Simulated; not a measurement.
# MgCd3O: one candidate of a structure search

Aim: relax a trial structure of MgCd3O and see where it ends.

Program: an electronic-structure code. Level of theory: DFT PBE, scalar-relativistic, plane waves, PAW. These are calculated values, not measurements.

### Step 1. Starting point

It takes space group P6_3/mmc (No. 194, hexagonal). Conventional cell: a = 6.250 Å, b = 6.250 Å, c = 5.348 Å, α = 90.00°, β = 90.00°, γ = 120.00°. Around Mg (site symmetry -3m) lie 6 Cd at 2.16 Å. Around Cd (site symmetry mm2) lie 2 Mg at 2.16 Å and 2 Cd at 2.93 Å and 2 O at 3.13 Å. O (site symmetry -6m2) has 12 Cd at 3.13 to 3.29 Å in its first shell of neighbours.

As a file:

```
Mg Cd O
1.0
     6.24957    0.00000    0.00000
    -3.12478    5.41228    0.00000
     0.00000    0.00000    5.34844
Mg Cd O
2 6 2
Direct
  0.00000 0.00000 0.50000
  0.00000 0.00000 0.00000
  0.84360 0.68721 0.75000
  0.15640 0.84360 0.25000
  0.68721 0.84360 0.25000
  0.31279 0.15640 0.75000
  0.15640 0.31279 0.25000
  0.84360 0.15640 0.75000
  0.66667 0.33333 0.25000
  0.33333 0.66667 0.75000
```

A structure generator made this guess: species swapped into a database cell of CsVCl3 (P6_3/mmc, No. 194), with O on the Cs sites, Mg on the V sites and Cd on the Cl sites. The dimensions are guesses.

### Step 2. Probe: one point on a coarse mesh

Input file input.yaml:

```yaml
crystal:
  lattice:
    - [6.24956605, 0.0, 0.0]
    - [-3.12478302, 5.41228296, 0.0]
    - [0.0, 0.0, 5.34844484]
  atoms:
    - { symbol: Mg, position: [0.0, 0.0, 0.5] }
    - { symbol: Mg, position: [0.0, 0.0, 0.0] }
    - { symbol: Cd, position: [0.84360275, 0.68720549, 0.75] }
    - { symbol: Cd, position: [0.15639725, 0.84360275, 0.25] }
    - { symbol: Cd, position: [0.68720549, 0.84360275, 0.25] }
    - { symbol: Cd, position: [0.31279451, 0.15639725, 0.75] }
    - { symbol: Cd, position: [0.15639725, 0.31279451, 0.25] }
    - { symbol: Cd, position: [0.84360275, 0.15639725, 0.75] }
    - { symbol: O, position: [0.66666667, 0.33333333, 0.25] }
    - { symbol: O, position: [0.33333333, 0.66666667, 0.75] }
basis:
  ecutwfc: 420
kpoints:
  mp_grid: { grid: [3, 3, 4] }
hamiltonian:
  xc: pbe
scf:
  occupations: { method: gaussian, width: 0.1 }
  lower_state_search: "off"
output:
  forces: true
  stress: true
  eigenvalues: true
```

Started as:

```bash
> dft run input.yaml --threads 1 --pin off --max-ram 2560MiB --backend cpu --events-out ev --progress --plain --runs-dir out
```

The program printed (excerpt; [...] marks lines left out):

```text
Warning: RAYON_NUM_THREADS=1 ignored (pool sized by the plan → 1); use --threads N
[...]
Pseudopotentials: kind: paw
Pseudopotential: Mg, paw, valence charge 10, recommended cutoff 420 eV (normal), Mg.paw
Pseudopotential: Cd, paw, valence charge 20, recommended cutoff 420 eV (normal), Cd.paw
Pseudopotential: O, paw, valence charge 6, recommended cutoff 420 eV (normal), O.paw
Functional definition: PBE
[...]
Crystal: 10 atoms, lattice volume = 180.908 Å³
Basis set: ecut = 420 eV, 3533 PW (Γ), exchange–correlation on 90×90×72 points (8 copies of the dense FFT grid, shifted against one another)
Bands: 92, of which v1, the nominal top of the filled ones, is band 76 counted from 1 (75 counted from 0)
Symmetry: 24 space group operations
[...]
Entropy (-TS):   -0.019113 eV (-1.911 meV/atom)
Fermi energy:    11.810606 eV
[...]
--- Forces (eV/Å), atoms counted from 1 ---
  atom   1  Mg     0.00000000     0.00000000    -0.00000000
  atom   2  Mg     0.00000000     0.00000000     0.00000000
  atom   3  Cd    -0.00000000    -9.79955551    -0.00000000
  atom   4  Cd     8.48666402    -4.89977776    -0.00000000
  atom   5  Cd    -8.48666402    -4.89977775    -0.00000000
  atom   6  Cd     8.48666402     4.89977775     0.00000000
  atom   7  Cd     0.00000000     9.79955551     0.00000000
  atom   8  Cd    -8.48666402     4.89977776     0.00000000
[...]
--- Stress (GPa, compression-positive) ---
       35.954217      -0.000000      -0.000000
        0.000000      35.954217       0.000000
       -0.000000       0.000000      45.591178
  P = ⅓ Tr σ = 39.1665 GPa (391.665 kbar)
--- Band table (eV; the first three rows and the last of 9) ---
[...]
```

Run time: 16 s. Hardware: 1 thread of Intel Xeon at 2.50GHz (Skylake/Cascade Lake), shared host; peak memory 0.51 GiB.

Read-out: pressure 39.2 GPa, largest force 9.80 eV/Å, gap on this mesh none (metal). A cheap, loose relaxation comes first.

### Step 3. Spin check on a coarse mesh

input.yaml, as its differences from that of step 2:

```diff
@@ -14,4 +14,4 @@
     - { symbol: Cd, position: [0.84360275, 0.15639725, 0.75] }
-    - { symbol: O, position: [0.66666667, 0.33333333, 0.25] }
-    - { symbol: O, position: [0.33333333, 0.66666667, 0.75] }
+    - { symbol: O, position: [0.66666667, 0.33333333, 0.25], spin: 1.0 }
+    - { symbol: O, position: [0.33333333, 0.66666667, 0.75], spin: 1.0 }
 basis:
@@ -29 +29,4 @@
   eigenvalues: true
+  populations: true
+magnetization:
+  spin_polarized: true
```

Started as:

```bash
> dft run input.yaml --threads 1 --pin off --max-ram 2560MiB --backend cpu --events-out ev --progress --plain --runs-dir out
```

The program printed (excerpt; [...] marks lines left out):

```text
[...]
SCF converged after 24 iterations
Magnetization: -0.0001 μB (76.0000 up, 76.0000 down)
Absolute magnetization: 0.0001 μB (∫|ρ↑−ρ↓|, with the PAW one-centre terms)
Spin contamination: 0.0000 ħ² per cell (⟨S²⟩ above its minimum at these occupations)
[...]
Free energy (F): -54484.604901 eV
[...]
E sigma→0 (E₀):  -54484.595344 eV
Entropy (-TS):   -0.019114 eV (-1.911 meV/atom)
Fermi energy:    11.810585 eV
[...]
--- Löwdin populations: 10 sites ---
  site symbol       q [e]    m [muB]
     0     Mg      9.2555     0.0000
     1     Mg      9.2555     0.0000
     2     Cd     19.4755    -0.0000
     3     Cd     19.4755    -0.0000
     4     Cd     19.4755    -0.0000
     5     Cd     19.4755    -0.0000
     6     Cd     19.4755    -0.0000
     7     Cd     19.4755    -0.0000
     8      O      7.0116    -0.0000
     9      O      7.0116    -0.0000
  spilling = 0.017188 (of n_electrons = 152.000000)
```

Wall time 89 s (1 thread of Intel Xeon at 2.50GHz (Skylake/Cascade Lake), shared host); peak memory 0.64 GiB.

By site:

| atom | Löwdin electrons |
| --- | --- |
| Mg1 | 9.26 |
| Mg2 | 9.26 |
| Cd3 | 19.48 |
| Cd4 | 19.48 |
| Cd5 | 19.48 |
| Cd6 | 19.48 |
| Cd7 | 19.48 |
| Cd8 | 19.48 |
| O9 | 7.01 |
| O10 | 7.01 |

The Löwdin counts miss 2.61 of the 152 electrons, which the atomic orbitals do not span, so they are no charges.

The same cell is solved with trial moments on O. The largest site moment that stays is 0.00 μB and the cell's total 0.00 μB. The workflow keeps spin only above 0.25 μB on a site, so the next run goes without spin.

(Continued in part 2 of 4.)
